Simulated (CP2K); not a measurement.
# BHSBr (SMILES S[B]Br) at MNDO

What is the vertical electron affinity of BHSBr at MNDO? 

Program for the calculation: CP2K 2026.2.

2 further runs of the same task are left out: 2 set aside as unsound or not needed.

**1. Starting point**

BHSBr has 4 atoms, charge 0, and is taken as a doublet. SMILES: `S[B]Br`. Geometry: relaxed at PBE0-D4/def2-TZVP.

Bond lengths: S1–B2 1.761 Å, B2–Br3 1.882 Å, S1–H4 1.345 Å. Angles: S1–B2–Br3 124.8°, B2–S1–H4 96.6°.

**2. Energy and forces at MNDO**

Input file calc.inp:

```
&FORCE_EVAL
    METHOD QUICKSTEP
    &DFT
        MULTIPLICITY 2
        UKS T
        &QS
            METHOD MNDO
            EPS_DEFAULT 1.0E-10
            &SE
                &COULOMB
                    CUTOFF [angstrom] 50
                    RC_RANGE [angstrom] 0
                &END COULOMB
                &EXCHANGE
                    CUTOFF [angstrom] 50
                    RC_RANGE [angstrom] 0
                &END EXCHANGE
            &END SE
        &END QS
        &POISSON
            PERIODIC NONE
            POISSON_SOLVER ANALYTIC
        &END POISSON
        &SCF
            SCF_GUESS ATOMIC
            EPS_SCF 1.0E-07
            MAX_SCF 80
            ADDED_MOS 2
            &DIAGONALIZATION
                ALGORITHM STANDARD
            &END DIAGONALIZATION
            &MIXING
                METHOD DIRECT_P_MIXING
                ALPHA 0.4
            &END MIXING
        &END SCF
        &PRINT
            &MOMENTS
                PERIODIC F
                REFERENCE COM
                MAX_MOMENT 1
            &END MOMENTS
            &MO ON
                ENERGIES T
                OCCUPATION_NUMBERS T
                NDIGITS 6
                &EACH
                    QS_SCF 0
                &END EACH
                ADD_LAST NUMERIC
            &END MO
            &HIRSHFELD OFF
            &END HIRSHFELD
        &END PRINT
    &END DFT
    &SUBSYS
        &CELL
            ABC 9.3 11.3 10.4
            PERIODIC NONE
        &END CELL
        &COORD
            S      4.015700     6.025500     4.226000
            B      5.183900     5.657900     5.491700
            Br     5.284300     4.022300     6.418000
            H      4.442400     7.277700     3.982000
        &END COORD
    &END SUBSYS
    &PRINT
        &FORCES ON
        &END FORCES
    &END PRINT
&END FORCE_EVAL
&GLOBAL
    PROJECT calc
    RUN_TYPE ENERGY_FORCE
    PRINT_LEVEL MEDIUM
&END GLOBAL
```

Started as:

```console
OMP_NUM_THREADS=1 cp2k.psmp -i calc.inp > calc.out 2>&1
```

The program printed:

```text
CP2K| version string:                                       CP2K version 2026.2
[...]
 GLOBAL| Method name                                                        CP2K
[...]
 GLOBAL| Run type                                                   ENERGY_FORCE
[...]
                             - Atoms:                                          4
[...]
                             - Spherical basis functions:                     13
[...]
 Number of electrons:                                                          9
[...]
     1 P_Mix/Diag. 0.40E+00    0.0     0.61429832       -21.9351059702 -2.19E+01
[...]
    25 DIIS/Diag.  0.11E-06    0.0     0.00000005       -24.2678804323 -2.34E-13
  *** SCF run converged in    25 steps ***
  Core-core repulsion energy [eV]:                            536.55974806453389
  Core Hamiltonian energy [eV]:                             -1079.43841879941965
  Two-electron integral energy [eV]:                         -234.96787818681460
  Electronic energy [eV]:                                   -1196.92235789282699
  Total energy [eV]:                                         -660.36260982829310
  Atomic reference energy [eV]:                               661.09865442798298
  Heat of formation [kcal/mol]:                                16.97359304237424
[...]
 SE_DIPOLE| Moment [Debye]         -0.24771498      -1.78807454       0.68240973
 SE_DIPOLE| Derivative [a.u.]       0.00000000       0.00000000       0.00000000
 ENERGY| Total FORCE_EVAL ( QS ) energy [hartree]            -24.267880432298799
 FORCES| Atomic forces [hartree/bohr]
 FORCES|   Atom     x               y               z               |f|
 FORCES|      1  4.36280096E-02  2.14983088E-02  2.93225688E-02   5.67925483E-02
 FORCES|      2 -3.73061557E-02 -1.91816950E-02 -2.46592898E-02   4.86597087E-02
 FORCES|      3  4.11922498E-03  1.87484539E-02 -5.75439014E-03   2.00395994E-02
 FORCES|      4 -1.04410788E-02 -2.10650677E-02  1.09111109E-03   2.35360092E-02
 FORCES| Sum    -6.93889390E-18  2.22044605E-16  1.66533454E-16
 FORCES| Total atomic force                                       2.77642479E-16
[...]
```

Run time: 0.49 s. Hardware: 1 thread of Arm Neoverse N1, shared host; peak memory 0.14 GiB.

**3. The singlet anion at the same level**

Input file run.inp:

```
&global
 project run
 run_type ENERGY_FORCE
 print_level MEDIUM
&end global
&force_eval
 method QUICKSTEP
 &dft
  charge -1
  multiplicity 1
  &qs
   method MNDO
   eps_default 1.0E-10
   &se
    &coulomb
     cutoff [angstrom] 50
     rc_range [angstrom] 0
    &end coulomb
    &exchange
     cutoff [angstrom] 50
     rc_range [angstrom] 0
    &end exchange
   &end se
  &end qs
  ! no periodic images
  &poisson
   periodic NONE
   poisson_solver ANALYTIC
  &end poisson
  &scf
   scf_guess ATOMIC
   eps_scf 1.0E-07
   max_scf 150
   added_mos 8
   &diagonalization
    algorithm STANDARD
   &end diagonalization
   &mixing
    method DIRECT_P_MIXING
    alpha 0.4
   &end mixing
  &end scf
  &print
   &moments
    periodic F
    reference COM
    max_moment 1
   &end moments
   &mo ON
    energies T
    occupation_numbers T
    ndigits 6
    &each
     qs_scf 0
    &end each
    add_last NUMERIC
   &end mo
   &hirshfeld OFF
   &end hirshfeld
  &end print
 &end dft
 ! atoms, cell and kinds
 &subsys
  ! box in angstrom
  &cell
   abc [angstrom] 9.3 11.3 10.4
   periodic NONE
  &end cell
  &coord
   S      4.015700     6.025500     4.226000
   B      5.183900     5.657900     5.491700
   Br     5.284300     4.022300     6.418000
   H      4.442400     7.277700     3.982000
  &end coord
 &end subsys
 &print
  &forces ON
  &end forces
 &end print
&end force_eval
```

Started as:

```console
OMP_NUM_THREADS=1 cp2k.psmp run.inp > run.out
```

The program printed:

```text
CP2K| version string:                                       CP2K version 2026.2
[...]
 GLOBAL| Method name                                                        CP2K
[...]
 GLOBAL| Run type                                                   ENERGY_FORCE
[...]
 *** WARNING in qs_environment.F:2210 :: More added MOs requested than     ***
 *** available. The full set of unoccupied MOs will be used. Use           ***
 *** 'ADDED_MOS -1' to always use all available MOs and to get rid of this ***
[...]
                             - Atoms:                                          4
[...]
                             - Spherical basis functions:                     13
[...]
 Number of electrons:                                                         18
[...]
     1 P_Mix/Diag. 0.40E+00    0.0     1.12704970       -22.1902556422 -2.22E+01
[...]
    22 DIIS/Diag.  0.73E-07    0.0     0.00000006       -24.3438454223 -5.68E-14
  *** SCF run converged in    22 steps ***
  Core-core repulsion energy [eV]:                            536.55974806453389
  Core Hamiltonian energy [eV]:                             -1132.05704895550889
  Two-electron integral energy [eV]:                         -133.86484288201802
  Electronic energy [eV]:                                   -1198.98947039651785
  Total energy [eV]:                                         -662.42972233198395
  Atomic reference energy [eV]:                               661.09865442798298
  Heat of formation [kcal/mol]:                               -30.69515749969184
[...]
 SE_DIPOLE| Moment [Debye]         -0.15755835       1.87248309      -1.09996415
 SE_DIPOLE| Derivative [a.u.]       0.00000000       0.00000000       0.00000000
 ENERGY| Total FORCE_EVAL ( QS ) energy [hartree]            -24.343845422340742
 FORCES| Atomic forces [hartree/bohr]
 FORCES|   Atom     x               y               z               |f|
 FORCES|      1  1.24630975E-03  1.36688154E-02 -5.80918138E-03   1.49042407E-02
 FORCES|      2  1.13588088E-02  4.19368573E-02 -1.08862889E-02   4.47910016E-02
 FORCES|      3 -5.63098586E-03 -3.19422943E-02  1.10806744E-02   3.42753484E-02
 FORCES|      4 -6.97413269E-03 -2.36633784E-02  5.61479588E-03   2.53005916E-02
 FORCES| Sum    -2.77555756E-17  3.33066907E-16 -2.77555756E-16
 FORCES| Total atomic force                                       4.34443477E-16
[...]
```

Wall time 0.46 s (1 thread of Arm Neoverse N1, shared host); peak memory 0.14 GiB.

**4. Results**

Level: MNDO.

| quantity | value |
| --- | --- |
| doublet BHSBr: total energy | -24.26788 Eh |
| doublet BHSBr: dipole moment | 1.93 D |
| doublet BHSBr: HOMO energy (highest over α and β) | -9.83 eV |
| doublet BHSBr: LUMO energy (lowest over α and β) | -1.80 eV |
| doublet BHSBr: heat of formation at this unrelaxed shape | 17.0 kcal/mol |
| doublet BHSBr: largest force on an atom | 2.920 eV/Å |
| singlet anion: total energy | -24.34385 Eh |
| singlet anion: HOMO energy | -2.33 eV |
| singlet anion: LUMO energy | 7.02 eV |
| singlet anion: HOMO–LUMO gap | 9.35 eV |
| singlet anion: heat of formation at this unrelaxed shape | -30.7 kcal/mol |
| singlet anion: largest force on an atom | 2.303 eV/Å |
| vertical electron affinity (to the singlet anion) | 2.067 eV |

What this shows: At fixed nuclei the extra electron is bound by 2.07 eV (48 kcal/mol). The largest force (doublet BHSBr) is 2.92 eV/Å: the shape isn't a stationary point for this species at this level. A minimal valence basis can't be trusted even for the sign of an electron affinity.
